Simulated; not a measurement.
# NaOs2: what a guessed cell relaxes into, part 2 of 4

The task: take a trial cell of NaOs2 to zero force and stress.

DFT PBE, scalar-relativistic, plane waves, PAW. The steps go on from the part before.

## (4) Spin check on a coarse mesh

Contents of input.yaml:

```yaml
crystal:
  lattice:
    - [2.7571619154, 0.0, 0.0]
    - [-1.3785809577, 2.387772261, 0.0]
    - [0.0, 0.0, 7.586447081]
  atoms:
    - { symbol: Na, position: [0.0, 0.0, 0.5] }
    - { symbol: Os, position: [0.3333333333, 0.6666666667, 0.8645955836], spin: 1.0 }
    - { symbol: Os, position: [0.6666666667, 0.3333333333, 0.1354044164], spin: 1.0 }
basis:
  ecutwfc: 420
kpoints:
  mp_grid: { grid: [6, 6, 2] }
hamiltonian:
  xc: pbe
scf:
  occupations: { method: gaussian, width: 0.1 }
  lower_state_search: "off"
output:
  forces: true
  stress: true
  eigenvalues: true
  populations: true
magnetization:
  spin_polarized: true
```

Started as:

```sh
dft run input.yaml --threads 1 --pin off --max-ram 2048MiB --backend cpu --events-out ev --progress --plain --runs-dir out
```

Output, cut to the lines that bear on the results:

```text
[...]
SCF converged after 16 iterations
Magnetization: 0.0000 μB (20.5000 up, 20.5000 down)
Absolute magnetization: 0.0000 μB (∫|ρ↑−ρ↓|, with the PAW one-centre terms)
Spin contamination: 0.0000 ħ² per cell (⟨S²⟩ above its minimum at these occupations)
Per-site moments (μB) at R_I (Å): [(1.1096052780294435e-7, 1.1373292900826468), (3.95566308659989e-6, 1.072091853217689), (3.955663086585989e-6, 1.072091853217689)]
[...]
        0.290393       0.000000      -0.000000
        0.000000       0.290393       0.000000
       -0.000000       0.000000      -0.736900
  P = ⅓ Tr σ = -0.0520 GPa (-0.520 kbar)
--- Band table (eV; the first three rows and the last of 28) ---
[... band rows left out ...]
[...]
--- Löwdin populations: 3 sites ---
  site symbol       q [e]    m [muB]
     0     Na      8.7014     0.0000
     1     Os     15.9296     0.0000
     2     Os     15.9296     0.0000
  spilling = 0.010717 (of n_electrons = 41.000000)
```

Run time: 4 s. Hardware: 1 thread of Arm Neoverse V1, shared host; peak memory 0.29 GiB.

Per atom:

```csv
atom,Löwdin electrons
Na1,8.70
Os2,15.93
Os3,15.93
```

The Löwdin counts miss 0.44 of the 41 electrons, which the atomic orbitals do not span, so they are no charges.

The same cell is solved with trial moments on Os. The largest site moment that stays is 0.00 μB and the cell's total 0.00 μB. The workflow keeps spin only above 0.25 μB on a site, so the next run goes without spin.

(Continued in part 3 of 4.)
